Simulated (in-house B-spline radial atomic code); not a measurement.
# Lr⁺ in a hard spherical wall

Wanted: the cost of confining Lr⁺, radius by radius. More than one configuration is followed.

Method: non-relativistic Hartree-Fock, average of configuration, point nucleus, basis-set limit. Code: in-house B-spline radial atomic code version 1.

### 1 The atom as given

| Quantity | Value |
| --- | --- |
| element | lawrencium (Z = 103) |
| charge | +1 |
| electrons | 102 |
| configuration | [Rn] 5f14 7s2 |
| Hamiltonian | non-relativistic |
| nucleus | point |

The outer shells:

[Rn] 5f14 7s2
```
[Rn] core
5f [↑↓][↑↓][↑↓][↑↓][↑↓][↑↓][↑↓]
7s [↑↓]
```

### 2 Reference run without a wall

Settings of the run:

```ini
Z = 103
electrons = 102.0
configuration = [Rn] 5f14 7s2
hamiltonian = nr
method = hf
spin_polarised = False
```

### 3 Wall at 6.84 bohr, configuration [Rn] 5f14 7s2

The settings differ from step 2 so:

```diff
@@ -6 +6,2 @@
 spin_polarised = False
+wall_radius = 6.84
```

### 4 Wall at 3.07 bohr, configuration [Rn] 5f14 7s2

The settings differ from step 3 so:

```diff
@@ -6,2 +6,2 @@
 spin_polarised = False
-wall_radius = 6.84
+wall_radius = 3.07
```

### 5 Wall at 1.3 bohr, configuration [Rn] 5f14 7s2

The settings differ from step 4 so:

```diff
@@ -6,2 +6,2 @@
 spin_polarised = False
-wall_radius = 3.07
+wall_radius = 1.3
```

### 6 Wall at 6.84 bohr, configuration [Rn] 5f14 7s1 7f1

Settings of the run:

```ini
Z = 103
electrons = 102.0
configuration = [Rn] 5f14 7s1 7f1
hamiltonian = nr
method = hf
spin_polarised = False
wall_radius = 6.84
```

### 7 Wall at 3.07 bohr, configuration [Rn] 5f14 7s1 7f1

The settings differ from step 6 so:

```diff
@@ -6,2 +6,2 @@
 spin_polarised = False
-wall_radius = 6.84
+wall_radius = 3.07
```

### 8 Wall at 1.3 bohr, configuration [Rn] 5f14 7s1 7f1

The settings differ from step 7 so:

```diff
@@ -6,2 +6,2 @@
 spin_polarised = False
-wall_radius = 3.07
+wall_radius = 1.3
```

### 9 Wall at 6.84 bohr, configuration [Rn] 5f14 6f1 7s1

Settings of the run:

```ini
Z = 103
electrons = 102.0
configuration = [Rn] 5f14 6f1 7s1
hamiltonian = nr
method = hf
spin_polarised = False
wall_radius = 6.84
```

### 10 Wall at 3.07 bohr, configuration [Rn] 5f14 6f1 7s1

The settings differ from step 9 so:

```diff
@@ -6,2 +6,2 @@
 spin_polarised = False
-wall_radius = 6.84
+wall_radius = 3.07
```

### 11 Wall at 1.3 bohr, configuration [Rn] 5f14 6f1 7s1

The settings differ from step 10 so:

```diff
@@ -6,2 +6,2 @@
 spin_polarised = False
-wall_radius = 3.07
+wall_radius = 1.3
```

Q: What do the energy and the highest level do as the wall closes in, and which configuration is lower at each radius?

**Answer**, as computed:

| configuration | radius (bohr) | energy above the free system (eV) | pressure (GPa) | highest level (eV) |
| --- | --- | --- | --- | --- |
| [Rn] 5f14 7s2 | 6.84 | 1.043 | 2.14 | -10.301 (7s) |
| [Rn] 5f14 7s2 | 3.07 | 92.569 | 1325 | 32.277 (7s) |
| [Rn] 5f14 7s2 | 1.3 | 4617.18 | 773382 | 915.74 (7s) |
| [Rn] 5f14 7s1 7f1 | 6.84 | 25.500 | 12.6 | 14.169 (7f) |
| [Rn] 5f14 7s1 7f1 | 3.07 | 184.89 | 1750 | 124.39 (7f) |
| [Rn] 5f14 7s1 7f1 | 1.3 | 4832.86 | 771425 | 1130.87 (7f) |
| [Rn] 5f14 6f1 7s1 | 6.84 | 12.029 | 4.59 | 0.738 (6f) |
| [Rn] 5f14 6f1 7s1 | 3.07 | 101.36 | 1171 | 41.107 (6f) |
| [Rn] 5f14 6f1 7s1 | 1.3 | 4241.97 | 720091 | 915.68 (7s) |

**Reading.** For [Rn] 5f14 7s2 the energy above the free reference is 1.043 eV at 6.84 bohr and 4617.18 eV at 1.3 bohr, where the electrons press on it with 773382 GPa. Its highest level passes zero between 6.84 and 3.07 bohr; in smaller spheres the level is positive, pushed up by confinement, and the wall keeps the electron in. Of [Rn] 5f14 7s2 and [Rn] 5f14 7s1 7f1, the first stays lower at every radius that both share. At 1.3 bohr the lowest of all 3 is [Rn] 5f14 6f1 7s1. A hard wall is a crude model of an atom's surroundings.

Time and hardware: 10 timed runs behind this took 0.05 to 0.13 s of wall time each (median 0.11 s), on one thread (processor not recorded).
